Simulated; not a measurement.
**YbAg: a line through an energy map**

One line of a two-coordinate grid on YbAg (Pm-3m, No. 221; 2 atoms in the cell): c/a of the conventional cell is varied, at volume per atom = 25.32 Å³.

Program: an electronic-structure code. Level of theory: DFT PBEsol, scalar-relativistic, plane waves, PAW. These are calculated values, not measurements.

### 1 The starting structure

It takes space group Pm-3m (No. 221, cubic). The conventional cell has a = 3.577 Å, b = 3.577 Å, c = 3.577 Å, α = 90.00°, β = 90.00°, γ = 90.00°. Yb (site symmetry m-3m) is surrounded by 8 Ag at 3.10 Å. Ag (site symmetry m-3m) has 8 Yb at 3.10 Å as nearest neighbours.

Coordinates:

```xyz
2
Lattice="3.5769 0.0000 0.0000 0.0000 3.5769 0.0000 0.0000 0.0000 3.5769" Properties=species:S:1:pos:R:3 pbc="T T T"
Yb    0.0000    0.0000    0.0000
Ag    1.7885    1.7885    1.7885
```

It is the result of an earlier relaxation at this level (volume 22.88 Å³/atom; gap on the mesh: none (metal)).

### 2 What is varied

The energy is mapped over volume and the cell's shape.

- volume per atom: 7 values from 19.22 to 26.54 Å³
- c/a of the conventional cell: 9 values from 0.870 to 1.518

Nothing else is relaxed (symmetry fixes all fractional coordinates). Energies count from the relaxed crystal. Points are written as (first, second).

### 3 Grid point (25.32 Å³, 0.870)

The input, input.yaml:

```yaml
crystal:
  lattice:
    - [3.875330002, 0.0, 0.0]
    - [0.0, 3.875330002, 0.0]
    - [0.0, 0.0, 3.3723121677]
  atoms:
    - { symbol: Yb, position: [0.0, 0.0, 0.0] }
    - { symbol: Ag, position: [0.5, 0.5, 0.5] }
basis:
  ecutwfc: 420
kpoints:
  mp_grid: { grid: [14, 14, 14] }
hamiltonian:
  xc: pbesol
scf:
  occupations: { method: gaussian, width: 0.15 }
output:
  forces: true
  stress: true
  eigenvalues: true
```

Command:

```bash
dft run input.yaml --threads 2 --pin off --max-ram 5120MiB --backend cpu --events-out ev --progress --plain --runs-dir out
```

The session goes on with these runs: the other points of the line.

Before running it: what results should come out? Wanted: for each run, c/a of the conventional cell; energy; slope; pressure.

The runs gave:

| c/a of the conventional cell | step | energy (meV/atom) | slope (meV/atom per unit) | pressure (GPa) |
| --- | --- | --- | --- | --- |
| 0.870 | 3 | 68 | −546 | −4.38 |
| 0.933 | 4 | 45 | −239 | −4.42 |
| 1.000 | 5 | 37 | 0 | −4.41 |
| 1.072 | 6 | 44 | 180 | −4.40 |
| 1.149 | 7 | 63 | 295 | −4.42 |
| 1.232 | – | 91 | 391 | −4.50 |
| 1.321 | 8 | 130 | 488 | −4.54 |
| 1.416 | – | 182 | 588 | −4.63 |
| 1.518 | 9 | 245 | 659 | −4.79 |

Energies count from the relaxed crystal. Rows without a step come from runs not printed here or follow by symmetry. Slopes come from the forces and the stress, not from differences of energies.

Along the line the energy is lowest at 1.000, 37 meV/atom from the zero. Energies and slopes round the minimum, fitted together, put the minimum at 1.0000, with a curvature of about 3300 meV/atom per (unit)². The highest point, at 1.518, lies 208 meV/atom above the lowest. This is one cut through a surface in two coordinates; the map's lowest point lies off it. Spin-orbit coupling is left out, which matters for the bands of Yb.

Timing: 9 timed runs behind this (inputs of 2 atoms) took 4.7 s to 10 min of wall time each (median 10 s), on 2 threads of Arm Neoverse V1. Among them: PBEsol cell relaxation, 6.8 s; PBEsol single point (7 runs), 4.7 to 15 s each. This isn't a like-for-like benchmark. The hosts were shared with other jobs. The program was a development build.
